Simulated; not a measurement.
# CH₃NOSn: an energy map over bond length O3–Sn4 and dihedral C2–O3–Sn4–H6

A grid of calculations on CH3NOSn, to see where the energy is lowest and how it rises around there.

Program: an electronic-structure code. Level of theory: RKS SPW92 (LDA)/def2-TZVP. These are calculated values, not measurements.

## (1) Starting geometry

7 atoms, charge 0, spin multiplicity 1.

Atoms are counted from 1 here; the program's logs count them from 0.

Bond lengths: N1–C2 1.212 Å, N1–H5 1.017 Å, C2–O3 1.187 Å, Sn4–H6 1.801 Å, Sn4–H7 1.802 Å. Angles: C2–N1–H5 131.6°, N1–C2–O3 172.0°, H6–Sn4–H7 90.3°.

Geometry (Å):

```tsv
atom	x (Å)	y (Å)	z (Å)
N1	-0.67265	-2.31858	-0.58284
C2	-0.32624	-1.28859	-0.04607
O3	0.16102	-0.30733	0.41132
Sn4	0.10280	2.18963	-0.21580
H5	-1.54739	-2.83622	-0.54856
H6	0.48762	2.50302	1.51508
H7	1.85605	1.99007	-0.57883
```

This geometry comes from a loose relaxation at PBE in a small basis, which is not shown.

## (2) The minimum at this level

input.yaml

```yaml
crystal:
  periodic: [false, false, false]
  atoms:
    - { symbol: "N", position_ang: [-0.672649, -2.31858, -0.582844] }
    - { symbol: C, position_ang: [-0.326241, -1.288593, -0.046066] }
    - { symbol: O, position_ang: [0.161017, -0.307329, 0.411321] }
    - { symbol: Sn, position_ang: [0.102801, 2.189628, -0.215802] }
    - { symbol: H, position_ang: [-1.547392, -2.836219, -0.548564] }
    - { symbol: H, position_ang: [0.487615, 2.503021, 1.515081] }
    - { symbol: H, position_ang: [1.85605, 1.990072, -0.578826] }
basis:
  gaussian: { orbitals: def2-TZVP }
hamiltonian:
  xc: lda
output:
  forces: true
relax:
  f_tol: 0.003
  max_steps: 120
```

On the command line:

```
$ dft run input.yaml --threads 1 --pin off --max-ram 2560MiB --backend cpu --events-out ev --progress --plain --runs-dir out
```

Standard output:

```text
Warning: RAYON_NUM_THREADS=1 ignored (pool sized by the plan → 1); use --threads N
The last accepted step is kept in <dir> (removed where the run ends without a failure and the disk answers)
Engine: dft, aarch64-unknown-linux-gnu
Functional definition: SPW92
  exchange = slater_x
  correlation = pw_c
1006 factors; their error is unknown
mean field evaluation 1: about -10401.6940 eV, gradient 6.5e1 eV
mean field evaluation 2: about -10379.5058 eV, gradient 1.2e2 eV
mean field evaluation 4: about -10408.6887 eV, gradient 2.1e1 eV
mean field evaluation 8: about -10409.4706 eV, gradient 9.1e-2 eV
mean field evaluation 16: about -10409.4601 eV, gradient 1.5e-4 eV
mean field -10409.46014131 eV, -382.5406044075 hartree, gradient 5.1e-5 eV, S^2 0.000000; 0 other end points of the search recorded, 0 dependent functions left out
the calculation of the forces begins
reference -10409.46018534 eV, -382.5406060257 hartree; 23, 23 occupied and 138, 138 virtual orbitals, 1006 factors
relax step   1: F+E_penalty+E_count = -10409.46014131 eV  Δ(F+E_penalty+E_count) = +0.000e0 eV  max|allowed force component| = 1.005e0 eV/Å  Δτ_max = 0.0000 Å  (29 SCF iters, accepted)
[... from here on, the SCF cycles and remarks between the steps are left out ...]
relax step   2: F+E_penalty+E_count = -10409.50191996 eV  Δ(F+E_penalty+E_count) = -4.178e-2 eV  max|allowed force component| = 2.535e-1 eV/Å  Δτ_max = 0.1418 Å  (32 SCF iters, accepted)
relax step   3: F+E_penalty+E_count = -10409.50713658 eV  Δ(F+E_penalty+E_count) = -5.217e-3 eV  max|allowed force component| = 1.278e-1 eV/Å  Δτ_max = 0.0493 Å  (33 SCF iters, accepted)
relax step   4: F+E_penalty+E_count = -10409.50811458 eV  Δ(F+E_penalty+E_count) = -9.780e-4 eV  max|allowed force component| = 9.833e-2 eV/Å  Δτ_max = 0.0140 Å  (35 SCF iters, accepted)
relax step   5: F+E_penalty+E_count = -10409.50910461 eV  Δ(F+E_penalty+E_count) = -9.900e-4 eV  max|allowed force component| = 8.228e-2 eV/Å  Δτ_max = 0.0078 Å  (34 SCF iters, accepted)
relax step   6: F+E_penalty+E_count = -10409.50908966 eV  Δ(F+E_penalty+E_count) = +1.495e-5 eV  max|allowed force component| = 4.051e-2 eV/Å  Δτ_max = 0.0383 Å  (33 SCF iters, rejected (line search))
relax step   7: F+E_penalty+E_count = -10409.50934481 eV  Δ(F+E_penalty+E_count) = -2.402e-4 eV  max|allowed force component| = 1.836e-2 eV/Å  Δτ_max = 0.0116 Å  (34 SCF iters, accepted)
relax step   8: F+E_penalty+E_count = -10409.50936572 eV  Δ(F+E_penalty+E_count) = -2.091e-5 eV  max|allowed force component| = 2.669e-2 eV/Å  Δτ_max = 0.0169 Å  (33 SCF iters, accepted)
relax step   9: F+E_penalty+E_count = -10409.50940538 eV  Δ(F+E_penalty+E_count) = -3.966e-5 eV  max|allowed force component| = 5.724e-3 eV/Å  Δτ_max = 0.0063 Å  (34 SCF iters, accepted)
relax step  10: F+E_penalty+E_count = -10409.50941694 eV  Δ(F+E_penalty+E_count) = -1.156e-5 eV  max|allowed force component| = 5.981e-3 eV/Å  Δτ_max = 0.0029 Å  (35 SCF iters, accepted)
relax step  11: F+E_penalty+E_count = -10409.50932321 eV  Δ(F+E_penalty+E_count) = +9.373e-5 eV  max|allowed force component| = 1.307e-2 eV/Å  Δτ_max = 0.0171 Å  (32 SCF iters, rejected (line search))
relax step  12: F+E_penalty+E_count = -10409.50943587 eV  Δ(F+E_penalty+E_count) = -1.893e-5 eV  max|allowed force component| = 3.768e-3 eV/Å  Δτ_max = 0.0083 Å  (34 SCF iters, accepted)
relax step  13: F+E_penalty+E_count = -10409.50943988 eV  Δ(F+E_penalty+E_count) = -4.008e-6 eV  max|allowed force component| = 8.203e-3 eV/Å  Δτ_max = 0.0093 Å  (34 SCF iters, accepted)
relax step  14: F+E_penalty+E_count = -10409.50945957 eV  Δ(F+E_penalty+E_count) = -1.969e-5 eV  max|allowed force component| = 3.382e-3 eV/Å  Δτ_max = 0.0093 Å  (34 SCF iters, accepted)
relax step  15: F+E_penalty+E_count = -10409.50947576 eV  Δ(F+E_penalty+E_count) = -1.619e-5 eV  max|allowed force component| = 5.309e-3 eV/Å  Δτ_max = 0.0078 Å  (35 SCF iters, accepted)
relax step  16: F+E_penalty+E_count = -10409.50950346 eV  Δ(F+E_penalty+E_count) = -2.770e-5 eV  max|allowed force component| = 3.899e-2 eV/Å  Δτ_max = 0.0304 Å  (34 SCF iters, accepted)
relax step  17: F+E_penalty+E_count = -10409.50953008 eV  Δ(F+E_penalty+E_count) = -2.663e-5 eV  max|allowed force component| = 3.065e-2 eV/Å  Δτ_max = 0.0026 Å  (35 SCF iters, accepted)
relax step  18: F+E_penalty+E_count = -10409.50948259 eV  Δ(F+E_penalty+E_count) = +4.750e-5 eV  max|allowed force component| = 1.346e-2 eV/Å  Δτ_max = 0.0331 Å  (33 SCF iters, rejected (line search))
relax step  19: F+E_penalty+E_count = -10409.50961285 eV  Δ(F+E_penalty+E_count) = -8.276e-5 eV  max|allowed force component| = 8.045e-3 eV/Å  Δτ_max = 0.0161 Å  (34 SCF iters, accepted)
relax step  20: F+E_penalty+E_count = -10409.50961361 eV  Δ(F+E_penalty+E_count) = -7.666e-7 eV  max|allowed force component| = 8.509e-2 eV/Å  Δτ_max = 0.0632 Å  (31 SCF iters, accepted)
relax step  21: F+E_penalty+E_count = -10409.50973461 eV  Δ(F+E_penalty+E_count) = -1.210e-4 eV  max|allowed force component| = 7.432e-2 eV/Å  Δτ_max = 0.0152 Å  (34 SCF iters, accepted)
relax step  22: F+E_penalty+E_count = -10409.50984570 eV  Δ(F+E_penalty+E_count) = -1.111e-4 eV  max|allowed force component| = 3.909e-2 eV/Å  Δτ_max = 0.0062 Å  (34 SCF iters, accepted)
relax step  23: F+E_penalty+E_count = -10409.51001163 eV  Δ(F+E_penalty+E_count) = -1.659e-4 eV  max|allowed force component| = 3.863e-2 eV/Å  Δτ_max = 0.0295 Å  (33 SCF iters, accepted)
relax step  24: F+E_penalty+E_count = -10409.50936843 eV  Δ(F+E_penalty+E_count) = +6.432e-4 eV  max|allowed force component| = 2.350e-1 eV/Å  Δτ_max = 0.0959 Å  (32 SCF iters, rejected (line search))
relax step  25: F+E_penalty+E_count = -10409.50479283 eV  Δ(F+E_penalty+E_count) = +5.219e-3 eV  max|allowed force component| = 3.298e-1 eV/Å  Δτ_max = 0.0223 Å  (33 SCF iters, rejected (line search))
relax step  26: F+E_penalty+E_count = -10409.51016728 eV  Δ(F+E_penalty+E_count) = -1.557e-4 eV  max|allowed force component| = 2.698e-2 eV/Å  Δτ_max = 0.0111 Å  (33 SCF iters, accepted)
relax step  27: F+E_penalty+E_count = -10409.50957644 eV  Δ(F+E_penalty+E_count) = +5.908e-4 eV  max|allowed force component| = 2.480e-1 eV/Å  Δτ_max = 0.0988 Å  (31 SCF iters, rejected (line search))
relax step  28: F+E_penalty+E_count = -10409.50682726 eV  Δ(F+E_penalty+E_count) = +3.340e-3 eV  max|allowed force component| = 2.978e-1 eV/Å  Δτ_max = 0.0447 Å  (31 SCF iters, rejected (line search))
relax step  29: F+E_penalty+E_count = -10409.51036785 eV  Δ(F+E_penalty+E_count) = -2.006e-4 eV  max|allowed force component| = 8.948e-3 eV/Å  Δτ_max = 0.0218 Å  (33 SCF iters, accepted)
relax step  30: F+E_penalty+E_count = -10409.51032130 eV  Δ(F+E_penalty+E_count) = +4.655e-5 eV  max|allowed force component| = 6.318e-2 eV/Å  Δτ_max = 0.0488 Å  (32 SCF iters, rejected (line search))
relax step  31: F+E_penalty+E_count = -10409.51059071 eV  Δ(F+E_penalty+E_count) = -2.229e-4 eV  max|allowed force component| = 1.756e-2 eV/Å  Δτ_max = 0.0238 Å  (33 SCF iters, accepted)
relax step  32: F+E_penalty+E_count = -10409.51082899 eV  Δ(F+E_penalty+E_count) = -2.383e-4 eV  max|allowed force component| = 3.704e-2 eV/Å  Δτ_max = 0.0247 Å  (33 SCF iters, accepted)
relax step  33: F+E_penalty+E_count = -10409.51107796 eV  Δ(F+E_penalty+E_count) = -2.490e-4 eV  max|allowed force component| = 8.240e-2 eV/Å  Δτ_max = 0.0367 Å  (33 SCF iters, accepted)
relax step  34: F+E_penalty+E_count = -10409.51133943 eV  Δ(F+E_penalty+E_count) = -2.615e-4 eV  max|allowed force component| = 1.093e-1 eV/Å  Δτ_max = 0.0279 Å  (32 SCF iters, accepted)
relax step  35: F+E_penalty+E_count = -10409.51173808 eV  Δ(F+E_penalty+E_count) = -3.987e-4 eV  max|allowed force component| = 1.638e-1 eV/Å  Δτ_max = 0.0596 Å  (31 SCF iters, accepted)
relax step  36: F+E_penalty+E_count = -10409.51212219 eV  Δ(F+E_penalty+E_count) = -3.841e-4 eV  max|allowed force component| = 1.936e-1 eV/Å  Δτ_max = 0.0666 Å  (30 SCF iters, accepted)
relax step  37: F+E_penalty+E_count = -10409.51274954 eV  Δ(F+E_penalty+E_count) = -6.274e-4 eV  max|allowed force component| = 2.140e-1 eV/Å  Δτ_max = 0.0527 Å  (31 SCF iters, accepted)
relax step  38: F+E_penalty+E_count = -10409.51650159 eV  Δ(F+E_penalty+E_count) = -3.752e-3 eV  max|allowed force component| = 2.581e-1 eV/Å  Δτ_max = 0.1282 Å  (30 SCF iters, accepted)
relax step  39: F+E_penalty+E_count = -10409.51653790 eV  Δ(F+E_penalty+E_count) = -3.631e-5 eV  max|allowed force component| = 2.557e-1 eV/Å  Δτ_max = 0.0015 Å  (35 SCF iters, accepted)
relax step  40: F+E_penalty+E_count = -10409.52255526 eV  Δ(F+E_penalty+E_count) = -6.017e-3 eV  max|allowed force component| = 8.729e-2 eV/Å  Δτ_max = 0.1184 Å  (30 SCF iters, accepted)
relax step  41: F+E_penalty+E_count = -10409.51979221 eV  Δ(F+E_penalty+E_count) = +2.763e-3 eV  max|allowed force component| = 5.959e-1 eV/Å  Δτ_max = 0.1953 Å  (39 SCF iters, rejected (line search))
relax step  42: F+E_penalty+E_count = -10409.52761280 eV  Δ(F+E_penalty+E_count) = -5.058e-3 eV  max|allowed force component| = 5.420e-2 eV/Å  Δτ_max = 0.0977 Å  (31 SCF iters, accepted)
relax step  43: F+E_penalty+E_count = -10409.53183114 eV  Δ(F+E_penalty+E_count) = -4.218e-3 eV  max|allowed force component| = 2.483e-1 eV/Å  Δτ_max = 0.0975 Å  (31 SCF iters, accepted)
relax step  44: F+E_penalty+E_count = -10409.53165837 eV  Δ(F+E_penalty+E_count) = +1.728e-4 eV  max|allowed force component| = 5.814e-1 eV/Å  Δτ_max = 0.1463 Å  (30 SCF iters, rejected (line search))
relax step  45: F+E_penalty+E_count = -10409.53737879 eV  Δ(F+E_penalty+E_count) = -5.548e-3 eV  max|allowed force component| = 1.720e-1 eV/Å  Δτ_max = 0.0712 Å  (30 SCF iters, accepted)
relax step  46: F+E_penalty+E_count = -10409.54075077 eV  Δ(F+E_penalty+E_count) = -3.372e-3 eV  max|allowed force component| = 1.055e-1 eV/Å  Δτ_max = 0.0731 Å  (31 SCF iters, accepted)
relax step  47: F+E_penalty+E_count = -10409.54873993 eV  Δ(F+E_penalty+E_count) = -7.989e-3 eV  max|allowed force component| = 2.221e-1 eV/Å  Δτ_max = 0.1069 Å  (31 SCF iters, accepted)
relax step  48: F+E_penalty+E_count = -10409.55584179 eV  Δ(F+E_penalty+E_count) = -7.102e-3 eV  max|allowed force component| = 5.462e-1 eV/Å  Δτ_max = 0.1630 Å  (32 SCF iters, accepted)
relax step  49: F+E_penalty+E_count = -10409.56441895 eV  Δ(F+E_penalty+E_count) = -8.577e-3 eV  max|allowed force component| = 4.548e-1 eV/Å  Δτ_max = 0.0886 Å  (31 SCF iters, accepted)
relax step  50: F+E_penalty+E_count = -10409.57587485 eV  Δ(F+E_penalty+E_count) = -1.146e-2 eV  max|allowed force component| = 4.104e-1 eV/Å  Δτ_max = 0.1292 Å  (31 SCF iters, accepted)
relax step  51: F+E_penalty+E_count = -10409.58821671 eV  Δ(F+E_penalty+E_count) = -1.234e-2 eV  max|allowed force component| = 5.400e-1 eV/Å  Δτ_max = 0.1930 Å  (30 SCF iters, accepted)
relax step  52: F+E_penalty+E_count = -10409.55824381 eV  Δ(F+E_penalty+E_count) = +2.997e-2 eV  max|allowed force component| = 1.659e0 eV/Å  Δτ_max = 0.1917 Å  (38 SCF iters, rejected (line search))
relax step  53: F+E_penalty+E_count = -10409.60473746 eV  Δ(F+E_penalty+E_count) = -1.652e-2 eV  max|allowed force component| = 2.557e-1 eV/Å  Δτ_max = 0.0958 Å  (32 SCF iters, accepted)
relax step  54: F+E_penalty+E_count = -10409.61639275 eV  Δ(F+E_penalty+E_count) = -1.166e-2 eV  max|allowed force component| = 1.564e-1 eV/Å  Δτ_max = 0.1000 Å  (31 SCF iters, accepted)
relax step  55: F+E_penalty+E_count = -10409.62400137 eV  Δ(F+E_penalty+E_count) = -7.609e-3 eV  max|allowed force component| = 2.271e-1 eV/Å  Δτ_max = 0.1223 Å  (31 SCF iters, accepted)
relax step  56: F+E_penalty+E_count = -10409.59920171 eV  Δ(F+E_penalty+E_count) = +2.480e-2 eV  max|allowed force component| = 1.376e0 eV/Å  Δτ_max = 0.1989 Å  (38 SCF iters, rejected (line search))
relax step  57: F+E_penalty+E_count = -10409.63353113 eV  Δ(F+E_penalty+E_count) = -9.530e-3 eV  max|allowed force component| = 1.939e-1 eV/Å  Δτ_max = 0.0994 Å  (29 SCF iters, accepted)
relax step  58: F+E_penalty+E_count = -10409.64119400 eV  Δ(F+E_penalty+E_count) = -7.663e-3 eV  max|allowed force component| = 1.404e-1 eV/Å  Δτ_max = 0.1000 Å  (29 SCF iters, accepted)
relax step  59: F+E_penalty+E_count = -10409.64754007 eV  Δ(F+E_penalty+E_count) = -6.346e-3 eV  max|allowed force component| = 1.173e-1 eV/Å  Δτ_max = 0.1500 Å  (31 SCF iters, accepted)
relax step  60: F+E_penalty+E_count = -10409.65078712 eV  Δ(F+E_penalty+E_count) = -3.247e-3 eV  max|allowed force component| = 6.247e-2 eV/Å  Δτ_max = 0.0901 Å  (32 SCF iters, accepted)
relax step  61: F+E_penalty+E_count = -10409.65067275 eV  Δ(F+E_penalty+E_count) = +1.144e-4 eV  max|allowed force component| = 1.073e-1 eV/Å  Δτ_max = 0.0053 Å  (35 SCF iters, rejected (line search))
relax step  62: F+E_penalty+E_count = -10409.65086086 eV  Δ(F+E_penalty+E_count) = -7.374e-5 eV  max|allowed force component| = 9.600e-3 eV/Å  Δτ_max = 0.0026 Å  (34 SCF iters, accepted)
relax step  63: F+E_penalty+E_count = -10409.65086321 eV  Δ(F+E_penalty+E_count) = -2.346e-6 eV  max|allowed force component| = 8.497e-3 eV/Å  Δτ_max = 0.0008 Å  (23 SCF iters, accepted)
relax step  64: F+E_penalty+E_count = -10409.65034718 eV  Δ(F+E_penalty+E_count) = +5.160e-4 eV  max|allowed force component| = 2.313e-1 eV/Å  Δτ_max = 0.0788 Å  (31 SCF iters, rejected (line search))
relax step  65: F+E_penalty+E_count = -10409.65145637 eV  Δ(F+E_penalty+E_count) = -5.932e-4 eV  max|allowed force component| = 1.842e-2 eV/Å  Δτ_max = 0.0394 Å  (33 SCF iters, accepted)
relax step  66: F+E_penalty+E_count = -10409.65196903 eV  Δ(F+E_penalty+E_count) = -5.127e-4 eV  max|allowed force component| = 4.419e-2 eV/Å  Δτ_max = 0.0738 Å  (33 SCF iters, accepted)
relax step  67: F+E_penalty+E_count = -10409.64979157 eV  Δ(F+E_penalty+E_count) = +2.177e-3 eV  max|allowed force component| = 2.272e-1 eV/Å  Δτ_max = 0.0908 Å  (31 SCF iters, rejected (line search))
relax step  68: F+E_penalty+E_count = -10409.65221811 eV  Δ(F+E_penalty+E_count) = -2.491e-4 eV  max|allowed force component| = 4.172e-2 eV/Å  Δτ_max = 0.0312 Å  (33 SCF iters, accepted)
relax step  69: F+E_penalty+E_count = -10409.65224363 eV  Δ(F+E_penalty+E_count) = -2.553e-5 eV  max|allowed force component| = 5.757e-2 eV/Å  Δτ_max = 0.0358 Å  (32 SCF iters, accepted)
relax step  70: F+E_penalty+E_count = -10409.65245376 eV  Δ(F+E_penalty+E_count) = -2.101e-4 eV  max|allowed force component| = 5.274e-2 eV/Å  Δτ_max = 0.0071 Å  (34 SCF iters, accepted)
relax step  71: F+E_penalty+E_count = -10409.65252524 eV  Δ(F+E_penalty+E_count) = -7.148e-5 eV  max|allowed force component| = 4.056e-2 eV/Å  Δτ_max = 0.0087 Å  (34 SCF iters, accepted)
relax step  72: F+E_penalty+E_count = -10409.65263054 eV  Δ(F+E_penalty+E_count) = -1.053e-4 eV  max|allowed force component| = 2.145e-2 eV/Å  Δτ_max = 0.0250 Å  (32 SCF iters, accepted)
relax step  73: F+E_penalty+E_count = -10409.65269614 eV  Δ(F+E_penalty+E_count) = -6.560e-5 eV  max|allowed force component| = 2.808e-2 eV/Å  Δτ_max = 0.0340 Å  (32 SCF iters, accepted)
relax step  74: F+E_penalty+E_count = -10409.65272548 eV  Δ(F+E_penalty+E_count) = -2.933e-5 eV  max|allowed force component| = 3.847e-2 eV/Å  Δτ_max = 0.0373 Å  (33 SCF iters, accepted)
relax step  75: F+E_penalty+E_count = -10409.65274991 eV  Δ(F+E_penalty+E_count) = -2.444e-5 eV  max|allowed force component| = 2.103e-2 eV/Å  Δτ_max = 0.0021 Å  (35 SCF iters, accepted)
relax step  76: F+E_penalty+E_count = -10409.65275802 eV  Δ(F+E_penalty+E_count) = -8.110e-6 eV  max|allowed force component| = 2.223e-2 eV/Å  Δτ_max = 0.0012 Å  (23 SCF iters, accepted)
relax step  77: F+E_penalty+E_count = -10409.65277543 eV  Δ(F+E_penalty+E_count) = -1.740e-5 eV  max|allowed force component| = 2.422e-2 eV/Å  Δτ_max = 0.0055 Å  (34 SCF iters, accepted)
relax step  78: F+E_penalty+E_count = -10409.65278194 eV  Δ(F+E_penalty+E_count) = -6.518e-6 eV  max|allowed force component| = 1.325e-2 eV/Å  Δτ_max = 0.0227 Å  (32 SCF iters, accepted)
relax step  79: F+E_penalty+E_count = -10409.65278589 eV  Δ(F+E_penalty+E_count) = -3.945e-6 eV  max|allowed force component| = 2.127e-2 eV/Å  Δτ_max = 0.0167 Å  (31 SCF iters, accepted)
relax step  80: F+E_penalty+E_count = -10409.65280174 eV  Δ(F+E_penalty+E_count) = -1.585e-5 eV  max|allowed force component| = 8.336e-3 eV/Å  Δτ_max = 0.0080 Å  (34 SCF iters, accepted)
relax step  81: F+E_penalty+E_count = -10409.65280726 eV  Δ(F+E_penalty+E_count) = -5.524e-6 eV  max|allowed force component| = 1.080e-2 eV/Å  Δτ_max = 0.0056 Å  (34 SCF iters, accepted)
relax step  82: F+E_penalty+E_count = -10409.65281036 eV  Δ(F+E_penalty+E_count) = -3.100e-6 eV  max|allowed force component| = 7.108e-3 eV/Å  Δτ_max = 0.0039 Å  (34 SCF iters, accepted)
relax step  83: F+E_penalty+E_count = -10409.65281328 eV  Δ(F+E_penalty+E_count) = -2.912e-6 eV  max|allowed force component| = 4.230e-3 eV/Å  Δτ_max = 0.0063 Å  (34 SCF iters, accepted)
relax step  84: F+E_penalty+E_count = -10409.65281526 eV  Δ(F+E_penalty+E_count) = -1.983e-6 eV  max|allowed force component| = 5.417e-3 eV/Å  Δτ_max = 0.0059 Å  (34 SCF iters, accepted)
relax step  85: F+E_penalty+E_count = -10409.65281612 eV  Δ(F+E_penalty+E_count) = -8.640e-7 eV  max|allowed force component| = 5.791e-3 eV/Å  Δτ_max = 0.0037 Å  (34 SCF iters, accepted)
relax step  86: F+E_penalty+E_count = -10409.65281658 eV  Δ(F+E_penalty+E_count) = -4.550e-7 eV  max|allowed force component| = 5.209e-3 eV/Å  Δτ_max = 0.0025 Å  (23 SCF iters, accepted)
relax step  87: F+E_penalty+E_count = -10409.65281719 eV  Δ(F+E_penalty+E_count) = -6.165e-7 eV  max|allowed force component| = 2.871e-3 eV/Å  Δτ_max = 0.0045 Å  (35 SCF iters, accepted)
relax step  88: F+E_penalty+E_count = -10409.65281799 eV  Δ(F+E_penalty+E_count) = -7.957e-7 eV  max|allowed force component| = 2.906e-3 eV/Å  Δτ_max = 0.0069 Å  (34 SCF iters, accepted)
relax step  89: F+E_penalty+E_count = -10409.65281811 eV  Δ(F+E_penalty+E_count) = -1.245e-7 eV  max|allowed force component| = 3.059e-3 eV/Å  Δτ_max = 0.0042 Å  (35 SCF iters, accepted)
relax step  90: F+E_penalty+E_count = -10409.65281592 eV  Δ(F+E_penalty+E_count) = +2.198e-6 eV  max|allowed force component| = 9.281e-3 eV/Å  Δτ_max = 0.0168 Å  (33 SCF iters, rejected (line search))
relax step  91: F+E_penalty+E_count = -10409.65281820 eV  Δ(F+E_penalty+E_count) = -8.371e-8 eV  max|allowed force component| = 2.747e-3 eV/Å  Δτ_max = 0.0041 Å  (34 SCF iters, accepted)
relax step  92: F+E_penalty+E_count = -10409.65281618 eV  Δ(F+E_penalty+E_count) = +2.019e-6 eV  max|allowed force component| = 4.539e-3 eV/Å  Δτ_max = 0.0110 Å  (33 SCF iters, rejected (line search))
relax step  93: F+E_penalty+E_count = -10409.65281914 eV  Δ(F+E_penalty+E_count) = -9.452e-7 eV  max|allowed force component| = 1.358e-3 eV/Å  Δτ_max = 0.0054 Å  (33 SCF iters, accepted)
1006 factors; their error is unknown
mean field evaluation 672: about -10409.6648 eV, gradient 2.1e-1 eV
mean field -10409.65281914 eV, -382.5476851874 hartree, gradient 6.9e-5 eV, S^2 0.000000; 1 other end points of the search recorded, 0 dependent functions left out
the calculation of the forces begins
reference -10409.65285902 eV, -382.5476866529 hartree; 23, 23 occupied and 138, 138 virtual orbitals, 1006 factors
Total energy: -10409.65285902 eV, -382.5476866529 hartree
Atom 0 at    -0.347607    -1.737216    -0.110877 Å, force     0.001111    -0.000138    -0.000665 eV/Å
Atom 1 at    -0.751810    -0.657625     0.212342 Å, force     0.000952     0.000905    -0.000075 eV/Å
Atom 2 at    -1.346495     0.294045     0.599579 Å, force    -0.001279    -0.000636     0.000814 eV/Å
Atom 3 at     0.250765     2.051465     0.188018 Å, force    -0.000453    -0.000134    -0.000710 eV/Å
Atom 4 at     0.535233    -2.009956    -0.528803 Å, force    -0.001358    -0.000277     0.000523 eV/Å
Atom 5 at     1.329953     0.843089     0.942687 Å, force     0.000467    -0.000261     0.000310 eV/Å
Atom 6 at     0.391162     1.148198    -1.348646 Å, force     0.000561     0.000542    -0.000197 eV/Å
Dipole moment:     0.173098    -0.283601    -0.118800 e Å
```

Run time: 7.8 min. Hardware: 1 thread of Arm Neoverse N1, shared host; peak memory 0.16 GiB.

Relaxation path: (not every step is listed)

```tsv
step	energy from step 1 (eV)	largest force component (eV/Å)
1	0.0000	1.0052
2	-0.0418	0.2535
3	-0.0470	0.1278
4	-0.0480	0.0983
5	-0.0490	0.0823
6	-0.0489	0.0405
7	-0.0492	0.0184
8	-0.0492	0.0267
9	-0.0493	0.0057
16	-0.0494	0.0390
23	-0.0499	0.0386
30	-0.0502	0.0632
37	-0.0526	0.2140
44	-0.0715	0.5814
51	-0.1281	0.5400
58	-0.1811	0.1404
65	-0.1913	0.0184
72	-0.1925	0.0214
79	-0.1926	0.0213
86	-0.1927	0.0052
88	-0.1927	0.0029
89	-0.1927	0.0031
90	-0.1927	0.0093
91	-0.1927	0.0027
92	-0.1927	0.0045
93	-0.1927	0.0014
```

Distances of close pairs at the start and the end, largest changes first:

```tsv
bond	before (Å)	after (Å)	change (Å)
O3–Sn4	2.575	2.410	-0.165
N1–C2	1.212	1.197	-0.015
Sn4–H7	1.802	1.788	-0.014
Sn4–H6	1.801	1.787	-0.013
N1–H5	1.017	1.014	-0.003
C2–O3	1.187	1.187	-0.000
```

## (3) Plan of the scan

- bond length O3–Sn4: 11 values from 2.073 to 3.374 Å
- dihedral C2–O3–Sn4–H6: 10 values from −180 to 144 °, periodic

Nothing else is relaxed (all other coordinates rigid). Energies count from the relaxed molecule at the same level. Points are written as (first, second).

Of the runs on the grid, 3 are shown in the steps below; the others differ only in the two coordinates.

(Continued in part 2 of 2.)
